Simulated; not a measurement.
# CaTiZnSi: random occupations of a lattice, part 4 of 4

Aim: for CaTiZnSi, place the elements on a lattice in several ways and compare the relaxed cells.

DFT PBE, scalar-relativistic, plane waves, PAW. Earlier steps stand in the parts before.

## (10) Variant: mp_grid.grid [2, 2, 2], chi_scale 0.3, n_extra_bands 32

input.yaml

```yaml
crystal:
  lattice:
    - [-4.755137, -3.253363, 0.165148]
    - [-0.206672, 3.29408, 4.680635]
    - [-4.821962, 3.469974, -4.663671]
  atoms:
    - { symbol: Si, position: [0.414147686, 0.1039646644, 0.6943427828] }
    - { symbol: Si, position: [0.7514292082, 0.7580267216, 0.6845181168] }
    - { symbol: Si, position: [0.3023541656, 0.6563774945, 0.7178237073] }
    - { symbol: Ca, position: [0.5694670786, 0.3663704829, 0.3954554438] }
    - { symbol: Ca, position: [0.7110944535, 0.8802870784, 0.3198692082] }
    - { symbol: Ca, position: [0.1661276449, 0.7766127432, 0.3879294911] }
    - { symbol: Ti, position: [0.0142090235, 0.9276161434, 0.9253357131] }
    - { symbol: Ti, position: [0.9334553603, 0.2764807937, 0.6843295519] }
    - { symbol: Ti, position: [0.4812877402, 0.4940120486, 0.9419932219] }
    - { symbol: Zn, position: [0.5423056309, 0.0350285748, 0.996217602] }
    - { symbol: Zn, position: [0.1537501763, 0.2594680873, 0.2206856664] }
    - { symbol: Zn, position: [0.9431453514, 0.4580052142, 0.0334505276] }
basis:
  ecutwfc: 420
kpoints:
  mp_grid: { grid: [2, 2, 2] }
hamiltonian:
  xc: pbe
scf:
  occupations: { method: gaussian, width: 0.1 }
  initial_density: { chi_scale: 0.3 }
  n_extra_bands: 32
output:
  forces: true
  eigenvalues: true
  stress: true
```

On the command line:

```console
> dft run input.yaml --threads 4 --pin off --max-ram 9216MiB --backend cpu --events-out ev --progress --plain --runs-dir out
```

Log:

```text
Warning: RAYON_NUM_THREADS=4 ignored (pool sized by the plan → 4); use --threads N
scf.n_extra_bands = 32 over 57 filled bands (N_el = 114.0): the run solves 89 bands
Engine: dft, x86_64-unknown-linux-gnu
Pseudopotentials: kind: paw
Pseudopotential: Si, paw, valence charge 4, recommended cutoff 420 eV (normal), Si.paw
Pseudopotential: Ca, paw, valence charge 10, recommended cutoff 420 eV (normal), Ca.paw
Pseudopotential: Ti, paw, valence charge 12, recommended cutoff 420 eV (normal), Ti.paw
Pseudopotential: Zn, paw, valence charge 12, recommended cutoff 420 eV (normal), Zn.paw
Functional definition: PBE
  parameter kappa = 0.804
  parameter beta = 0.06672455060314922
  exchange = pbe_x(kappa = kappa, mu = beta*pi^2/3)
  correlation = pbe_c(beta = beta)
Crystal: 12 atoms, lattice volume = 229.351 Å³
Basis set: ecut = 420 eV, 4507 PW (Γ), exchange–correlation on 80×80×108 points (8 copies of the dense FFT grid, shifted against one another)
Bands: 89, of which v1, the nominal top of the filled ones, is band 57 counted from 1 (56 counted from 0)
Symmetry: 1 space group operations
Space group: P1 (ITA 1), of the structure as read, at distance tolerance 6.1e-5 Å
k-points: 8
Non-local potential: Si, projectors of the file, l = 0: 2, l = 1: 2, l = 2: 2
Non-local potential: Ca, projectors of the file, l = 0: 3, l = 1: 2, l = 2: 2
Non-local potential: Ti, projectors of the file, l = 0: 3, l = 1: 2, l = 2: 3, l = 3: 1
Non-local potential: Zn, projectors of the file, l = 0: 2, l = 1: 2, l = 2: 3, l = 3: 1
PAW form: soft (Blöchl's): semilocal exchange-correlation on the pseudo side does not see the compensation charge
PAW one-centre angular grid: Si, 110 points (default); XC on 64 Gauss nodes
PAW one-centre angular grid: Ca, 110 points (default); XC on 64 Gauss nodes
PAW one-centre angular grid: Ti, 590 points (default); XC on 64 Gauss nodes
PAW one-centre angular grid: Zn, 590 points (default); XC on 64 Gauss nodes
Initial density: superposition of atomic densities (chi_scale 0.3, normalization cell, long waves kept (reshape's long-wave potential 0.23 eV rms))
Initial wavefunctions: pseudopotential atomic-orbital guess
Functional: x = pbe(κ = 0.804, μ = 0.2195149727645171), c = pbe(β = 0.06672455060314922)
SCF iter   1: F=—  HF=-24906.441909 eV  |F-HF|=—  |Δ(HF+E_count)|=         —  Δρ=7.57e-1  dr2=2.62e3  ethr=3.10e-3  ⟨swp⟩=9.2  Hψ=4592  notcnv=0  defer=53
preconditioner: auto → Kerker (q_TF=auto, 2.428 Å⁻¹)  [metal: Δε(μ)=0.045 eV  Ē_g=5.685 eV  σ=0.100 eV  W_gap=0.24  n_scr=54 (ndim 8)  ℏωp=19.9 eV  f_vac=0.000  D(μ)=12.72/eV (n_scr^D=120)]
SCF iter   2: F=—  HF=-24835.396800 eV  |F-HF|=—  |Δ(HF+E_count)|=    7.10e1  Δρ=1.64e-1  dr2=7.54e1  ethr=3.10e-3  ⟨swp⟩=4.5  Hψ=1865  notcnv=0  defer=169
SCF iter   3: F=—  HF=-24821.722702 eV  |F-HF|=—  |Δ(HF+E_count)|=    1.37e1  Δρ=8.10e-2  dr2=2.16e1  ethr=3.10e-3  ⟨swp⟩=3.6  Hψ=1380  notcnv=0  defer=181
SCF iter   4: F=—  HF=-24816.648208 eV  |F-HF|=—  |Δ(HF+E_count)|=    5.07e0  Δρ=3.92e-2  dr2=5.52e0  ethr=3.10e-3  ⟨swp⟩=3.2  Hψ=1375  notcnv=0  defer=178
SCF iter   5: F=—  HF=-24815.952732 eV  |F-HF|=—  |Δ(HF+E_count)|=   6.95e-1  Δρ=1.98e-2  dr2=1.82e0  ethr=3.10e-3  ⟨swp⟩=2.0  Hψ=1106  notcnv=0  defer=180
SCF iter   6: F=—  HF=-24815.756389 eV  |F-HF|=—  |Δ(HF+E_count)|=   1.96e-1  Δρ=1.52e-2  dr2=7.22e-1  ethr=1.60e-3  ⟨swp⟩=2.0  Hψ=1101  notcnv=0  defer=180
SCF iter   7: F=—  HF=-24815.681971 eV  |F-HF|=—  |Δ(HF+E_count)|=   7.44e-2  Δρ=1.22e-2  dr2=4.02e-1  ethr=6.34e-4  ⟨swp⟩=2.0  Hψ=858  notcnv=0  defer=180
SCF iter   8: F=—  HF=-24815.597271 eV  |F-HF|=—  |Δ(HF+E_count)|=   8.47e-2  Δρ=4.66e-3  dr2=8.26e-2  ethr=3.52e-4  ⟨swp⟩=2.0  Hψ=1119  notcnv=0  defer=180
SCF iter   9: F=—  HF=-24815.579325 eV  |F-HF|=—  |Δ(HF+E_count)|=   1.79e-2  Δρ=2.38e-3  dr2=1.71e-2  ethr=7.25e-5  ⟨swp⟩=2.0  Hψ=773  notcnv=0  defer=180
SCF iter  10: F=—  HF=-24815.575594 eV  |F-HF|=—  |Δ(HF+E_count)|=   3.73e-3  Δρ=1.18e-3  dr2=2.02e-3  ethr=1.50e-5  ⟨swp⟩=2.0  Hψ=785  notcnv=0  defer=180
SCF iter  11: F=—  HF=-24815.574574 eV  |F-HF|=—  |Δ(HF+E_count)|=   1.02e-3  Δρ=2.20e-4  dr2=1.25e-4  ethr=1.77e-6  ⟨swp⟩=2.2  Hψ=1042  notcnv=0  defer=178
SCF iter  12: F=—  HF=-24815.574551 eV  |F-HF|=—  |Δ(HF+E_count)|=   2.29e-5  Δρ=7.39e-5  dr2=1.72e-5  ethr=1.10e-7  ⟨swp⟩=2.0  Hψ=742  notcnv=0  defer=178
SCF iter  13: F=—  HF=-24815.574524 eV  |F-HF|=—  |Δ(HF+E_count)|=   2.73e-5  Δρ=2.35e-5  dr2=1.79e-6  ethr=1.51e-8  ⟨swp⟩=2.0  Hψ=796  notcnv=0  defer=178
SCF iter  14: F=—  HF=-24815.574524 eV  |F-HF|=—  |Δ(HF+E_count)|=   3.34e-8  Δρ=7.73e-6  dr2=2.05e-7  ethr=1.57e-9  ⟨swp⟩=2.0  Hψ=788  notcnv=0  defer=178
SCF iter  15: F=-24815.574524 eV  HF=-24815.574524 eV  |F-HF|=6.42e-9  |Δ(HF+E_count)|=   3.70e-8  Δρ=2.84e-6  dr2=2.01e-8  ethr=8.77e-11  ⟨swp⟩=12.8  Hψ=4345  notcnv=0
SCF 1 converged in 15 iterations: F = -24815.574524 eV  dr2 = 2.01e-8
SCF converged after 15 iterations
Free energy (F): -24815.574524 eV
Harris-Foulkes:  -24815.574524 eV  (|F-HF|=6.42e-9)
Internal energy: -24815.518570 eV  (E = F + TS)
E sigma→0 (E₀):  -24815.546547 eV
Entropy (-TS):   -0.055953 eV (-4.663 meV/atom)
Fermi energy:    9.792237 eV
--- Per-component energies (eV) ---
  E_band       = -774.875739
  E_kinetic    = 2168.931907
  E_local      = -10851.641447  (includes V_loc(G=0)·N_el)
  E_nonlocal   = 2121.991175
  E_hartree    = 4423.550187
  E_xc         = -1285.732216
  E_vxc        = -1181.278752  (∫ρ·V_xc dr)
  E_paw        = -12725.381466  (= ΣΔE_a)
  E_vpaw       = -1879.979547  (= ΣTr[D̂ρ^β])
  E_aug_tail   = -0.000731  (compensation charges beyond the density's cutoff)
  E_ewald      = -8667.235979
  E_smearing   = -0.055953  (= −TS)
  E_closure    = 0.000000  (closes the sum)
  Σ components = -24815.574524   (vs F -24815.574524, Δ=0.00e0)
--- Forces (eV/Å), atoms counted from 1 ---
  atom   1  Si    -0.11611716     0.09539104    -0.06177004
  atom   2  Si     0.01223461     0.10102350    -0.13333303
  atom   3  Si    -0.13465117     0.15932041    -0.11537345
  atom   4  Ca     0.04519150     0.04580778    -0.01192719
  atom   5  Ca    -0.01237008    -0.09077574     0.02250686
  atom   6  Ca     0.07648120    -0.01142880    -0.04859655
  atom   7  Ti    -0.05395840    -0.22617953     0.02366883
  atom   8  Ti     0.06502376    -0.03466052     0.14688026
  atom   9  Ti     0.19478590    -0.08838631     0.16396705
  atom  10  Zn    -0.02598344     0.01634171     0.00275120
  atom  11  Zn     0.00954907    -0.05172305     0.00674292
  atom  12  Zn    -0.06026909     0.08536366     0.00434019
  max |Σ_I F_I| component: 1.43e-4 eV/Å
--- Stress (GPa, compression-positive) ---
       -0.110887       0.253266       0.007938
        0.253266       0.029444       0.851782
        0.007938       0.851782       0.122036
  P = ⅓ Tr σ = 0.0135 GPa (0.135 kbar)
--- Band table (eV; the first three rows and the last of 8) ---
  k-point 0: bands = ["-47.3937", "-47.1448", "-47.0357", "-31.1178", "-30.8262", "-30.7826", "-23.6815", "-23.6503", "-23.6044", "-23.4668", "-23.3796", "-23.3706", "-23.3524", "-23.3214", "-23.2505", "-12.6544", "-12.4964", "-12.0824", "-11.9181", "-11.8647", "-11.8232", "-11.7913", "-11.7688", "-11.7163", "-0.4148", "2.5901", "2.7278", "2.7698", "2.8191", "2.8353", "2.8509", "2.8887", "2.9596", "2.9813", "3.0332", "3.0384", "3.0968", "3.1280", "3.1806", "3.2841", "3.5266", "3.8823", "4.1937", "5.0347", "5.7484", "5.8124", "6.9617", "7.5827", "8.0350", "8.1005", "8.2898", "8.3638", "9.0940", "9.1794", "9.3169", "9.3979", "9.6522", "9.7990", "9.9580", "10.0432", "10.6266", "10.9141", "11.0900", "11.1717", "11.2871", "11.3619", "11.5268", "11.8135", "11.9666", "12.2384", "12.3824", "12.6267", "12.7276", "13.2341", "13.4356", "13.4994", "13.7535", "13.9329", "13.9567", "14.2436", "14.4131", "14.5559", "14.8767", "14.9972", "15.2179", "15.5188", "15.6217", "16.0396", "16.1915"]
  k-point 1: bands = ["-47.3937", "-47.1448", "-47.0357", "-31.1178", "-30.8262", "-30.7826", "-23.6815", "-23.6503", "-23.6044", "-23.4668", "-23.3796", "-23.3706", "-23.3524", "-23.3214", "-23.2505", "-12.6544", "-12.4964", "-12.0831", "-11.9181", "-11.8647", "-11.8232", "-11.7913", "-11.7688", "-11.7163", "-0.3446", "2.5866", "2.7275", "2.7735", "2.8148", "2.8268", "2.8518", "2.8750", "2.9615", "2.9842", "3.0316", "3.0371", "3.0967", "3.1254", "3.1796", "3.2833", "3.3650", "3.5825", "4.1785", "5.2069", "5.8020", "6.1786", "6.9352", "7.7281", "7.9968", "8.1139", "8.2024", "8.5343", "8.8715", "9.1442", "9.2951", "9.5654", "9.7205", "9.8196", "9.8795", "10.2545", "10.6692", "10.7201", "10.9754", "11.0878", "11.1861", "11.3817", "11.4950", "11.8124", "11.9365", "12.0997", "12.2981", "12.6323", "13.2193", "13.3196", "13.3946", "13.5976", "13.8486", "13.8630", "14.0840", "14.1761", "14.4293", "14.6364", "14.7742", "14.8446", "15.1310", "15.2313", "15.4383", "15.8377", "16.0398"]
  k-point 2: bands = ["-47.3937", "-47.1447", "-47.0358", "-31.1072", "-30.8262", "-30.7942", "-23.6817", "-23.6502", "-23.6045", "-23.4660", "-23.3792", "-23.3616", "-23.3542", "-23.3255", "-23.2555", "-12.6109", "-12.3198", "-12.1253", "-11.9595", "-11.8950", "-11.8387", "-11.8274", "-11.8078", "-11.7494", "0.0278", "1.8457", "2.7182", "2.7317", "2.8202", "2.8532", "2.8763", "2.9307", "2.9666", "2.9876", "3.0330", "3.0383", "3.0627", "3.0986", "3.1374", "3.2028", "3.2175", "3.7049", "4.5523", "5.3859", "5.6649", "6.5741", "7.1214", "7.4572", "7.5250", "8.0111", "8.3494", "8.4881", "8.8167", "9.1851", "9.3305", "9.5939", "9.7749", "9.8622", "9.9660", "10.4292", "10.6722", "10.8544", "11.0257", "11.2122", "11.3340", "11.4224", "11.6636", "11.7601", "12.0671", "12.1374", "12.4320", "12.4965", "12.6654", "12.9388", "13.1642", "13.4414", "13.5998", "13.6670", "13.9839", "14.1999", "14.2825", "14.4452", "14.8061", "15.1350", "15.2566", "15.3557", "15.8906", "15.8962", "16.1376"]
  k-point 7: bands = ["-47.3937", "-47.1448", "-47.0357", "-31.0951", "-30.8400", "-30.7933", "-23.6816", "-23.6506", "-23.6045", "-23.4673", "-23.3795", "-23.3703", "-23.3521", "-23.3223", "-23.2503", "-12.3925", "-12.3698", "-12.1150", "-11.9937", "-11.9456", "-11.9165", "-11.8415", "-11.8203", "-11.7539", "0.2634", "1.8236", "2.5728", "2.7468", "2.8096", "2.8487", "2.8844", "2.8918", "2.9180", "2.9871", "3.0417", "3.0480", "3.0967", "3.1293", "3.1620", "3.1744", "3.2246", "3.4658", "4.6507", "5.1005", "5.9152", "6.3214", "6.8240", "7.4778", "7.7931", "8.0081", "8.3061", "8.6073", "8.8745", "9.1640", "9.4007", "9.5789", "9.8439", "10.1431", "10.3004", "10.4511", "10.5361", "10.6295", "11.0051", "11.0774", "11.3537", "11.6140", "11.7860", "11.9356", "11.9642", "12.1176", "12.3077", "12.6997", "12.8541", "12.9950", "13.1128", "13.3315", "13.4216", "13.4968", "14.0566", "14.2159", "14.2901", "14.5883", "14.9949", "15.2090", "15.3854", "15.5628", "15.6430", "15.8361", "16.3314"]
```

Wall time 2.2 s (4 threads of Intel Xeon 6975P-C (Granite Rapids), shared host); peak memory 0.83 GiB.

```tsv
run	ending	energy change	pressure (GPa)	gap (eV)	force (eV/Å)	cycles	time
step 9	converged	0	0.0	0.00	0.04	9	28 s
variant	converged	+4.1 meV/atom	0.0	0.00	0.27	15	2.2 s
```

Changing the k-point mesh, start and band count moves the energy by +4.1 meV/atom, and the largest force goes from 0.04 to 0.27 eV/Å. The energy is not variational in the mesh, so the sign tells nothing. The other settings changed steer the path, not the converged energy, so the shift is the mesh's. The variant is not converged in its settings.

In this step's main run the largest force is 0.04 eV/Å and the pressure 0.0 GPa.

Local order, counting as bonded all pairs within 1.2 times the summed covalent radii:

```tsv
atom → neighbour	mean count	mean length (Å)	spread (Å)
Si → Si	1.33	2.48	0.02
Si → Ca	2.67	2.98	0.11
Si → Ti	3.67	2.76	0.24
Si → Zn	0.67	2.72	0.02
Ca → Si	2.67	2.98	0.11
Ca → Ca	4.67	3.26	0.32
Ca → Ti	3.67	3.64	0.23
Ca → Zn	3.67	3.18	0.21
Ti → Si	3.67	2.76	0.24
Ti → Ca	3.67	3.64	0.23
Ti → Ti	3.33	3.42	0.22
Ti → Zn	4.00	2.91	0.14
Zn → Si	0.67	2.72	0.02
Zn → Ca	3.67	3.18	0.21
Zn → Ti	4.00	2.91	0.14
Zn → Zn	2.00	2.80	0.10
```

Coordination numbers: Si 7-fold × 1, 9-fold × 2; Ca 12-fold × 1, 16-fold × 2; Ti 14-fold × 1, 15-fold × 2; Zn 9-fold × 1, 10-fold × 1, 12-fold × 1.

| Quantity | Value |
| --- | --- |
| formation energy from the elements (eV/atom) | -0.125 |
| volume (Å³/atom) | 19.11 |
| gap on the mesh (eV) | 0.00 |
| mean shift from the ideal sites (Å) | 0.60 |

## (11) Outcome

The summary covers parts 1 to 4.

| quantity | value |
| --- | --- |
| elements placed on the fcc lattice at random (run before this session) | formation energy from the elements -0.192 eV/atom; volume 20.44 Å³/atom; gap on the mesh 0.00 eV; mean shift from the ideal sites 1.15 Å |
| elements placed on the fcc lattice with unlike neighbours | formation energy from the elements -0.234 eV/atom; volume 20.04 Å³/atom; gap on the mesh 0.00 eV; mean shift from the ideal sites 1.23 Å |
| elements placed on the fcc lattice with like neighbours | formation energy from the elements -0.125 eV/atom; volume 19.11 Å³/atom; gap on the mesh 0.00 eV; mean shift from the ideal sites 0.60 Å |
| step 5, run with ecutwfc 22.0 Ry (against step 4) | +70.8 meV/atom |
| step 10, run with mp_grid.grid [2, 2, 2], chi_scale 0.3, n_extra_bands 32 (against step 9) | +4.1 meV/atom; the largest force goes from 0.04 to 0.27 eV/Å |

The lowest occupation, by 109.0 meV/atom over the highest, is the one placed with unlike neighbours, a sign of a tendency to order. Against the elements the formation energy is -0.23 eV/atom at best, so even this disordered form lies below the separate elements. An atom leaves its site by 2.0 Å, so the lattice has not survived in every cell. Each cell is a single random draw in a small box, so another draw can give other numbers, unless the sites drawn are alike by symmetry.
